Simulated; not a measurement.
# Si2HC2: the cost of one run

Method: DFT PBE+D3(BJ), scalar-relativistic, plane waves, PAW.

21 further runs of the same task are left out: 21 set aside as unsound or not needed.

## Step 1: Starting point

It takes space group Cm (No. 8, monoclinic). The conventional cell has a = 10.708 Å, b = 6.182 Å, c = 18.000 Å, α = 90.00°, β = 90.00°, γ = 90.00°. C (site symmetry 1) has 1 H at 1.48 Å as nearest neighbours. C (site symmetry m) has 3 Si at 1.78 Å as nearest neighbours. C (site symmetry m) has 3 Si at 1.78 Å and 2 H at 1.90 Å as nearest neighbours. Around Si (site symmetry m) lie 3 C at 1.78 Å and 2 H at 1.90 Å. Around Si (site symmetry 1) lie 1 H at 1.48 Å. Around Si (site symmetry m) lie 3 C at 1.78 Å. Around H (site symmetry 1) lie 1 H at 0.92 Å.

As a file:

```cif
data_structure
_symmetry_space_group_name_H-M 'P 1'
_symmetry_Int_Tables_number 1
_cell_length_a 6.1824
_cell_length_b 6.1824
_cell_length_c 18.0000
_cell_angle_alpha 90.000
_cell_angle_beta 90.000
_cell_angle_gamma 120.000
_cell_volume 595.83
loop_
_atom_site_label
_atom_site_type_symbol
_atom_site_fract_x
_atom_site_fract_y
_atom_site_fract_z
_atom_site_occupancy
C1 C 0.16667 0.33333 0.22222 1
C2 C 0.16667 0.83333 0.22222 1
C3 C 0.66667 0.33333 0.22222 1
C4 C 0.66667 0.83333 0.22222 1
Si1 Si 0.33333 0.16667 0.22222 1
Si2 Si 0.33333 0.66667 0.22222 1
Si3 Si 0.83333 0.16667 0.22222 1
Si4 Si 0.83333 0.66667 0.22222 1
H1 H 0.42568 0.50000 0.24722 1
H2 H 0.57432 0.50000 0.24722 1
```

This is the geometry of the first run shown, built on a cell relaxed beforehand with the same method.

## Step 2: What is varied

Atoms count from 1 in the order of the input.

H2 lies flat over one site of a rigid substrate while its bond length and height are varied.

The axes are (1) distance H9-H10: 8 values from 0.650 to 2.650 Å; (2) height of the H2 axis above the plane of C1: 9 values from 0.45 to 3.60 Å.

Nothing else is relaxed. Points are written as (first, second).

## Step 3: Grid point (0.919 Å, 0.45 Å)

A dipole layer in the vacuum cancels the field that periodic copies would set up if the slab's two faces differ.

Contents of input.yaml:

```yaml
crystal:
  lattice:
    - [6.1824279993, -1.0e-10, 0.0]
    - [-3.0912139996, 5.3541397045, 0.0]
    - [0.0, 0.0, 18.0]
  atoms:
    - { symbol: C, position: [0.1666666667, 0.3333333333, 0.2222222222] }
    - { symbol: C, position: [0.1666666667, 0.8333333333, 0.2222222222] }
    - { symbol: C, position: [0.6666666667, 0.3333333333, 0.2222222222] }
    - { symbol: C, position: [0.6666666667, 0.8333333333, 0.2222222222] }
    - { symbol: Si, position: [0.3333333333, 0.1666666667, 0.2222222222] }
    - { symbol: Si, position: [0.3333333333, 0.6666666667, 0.2222222222] }
    - { symbol: Si, position: [0.8333333333, 0.1666666667, 0.2222222222] }
    - { symbol: Si, position: [0.8333333333, 0.6666666667, 0.2222222222] }
    - { symbol: H, position: [0.4256764494, 0.5, 0.2472222222] }
    - { symbol: H, position: [0.5743235506, 0.5, 0.2472222222] }
basis:
  ecutwfc: 420
kpoints:
  mp_grid: { grid: [6, 6, 1] }
hamiltonian:
  xc: pbe
  dispersion: d3bj
scf:
  occupations: { method: gaussian, width: 0.05 }
output:
  forces: true
  eigenvalues: true
efield:
  axis: 3
  dipole_correction: true
  ramp_width: 0.04
```

On the command line:

```sh
> dft run input.yaml --threads 1 --pin off --max-ram 3072MiB --backend cpu --events-out ev --progress --plain --runs-dir out
```

Q: Estimate wall time and peak memory on 1 thread of Intel Xeon 6975P-C (Granite Rapids), shared host.

About 13 s, with a peak of 0.68 GiB.
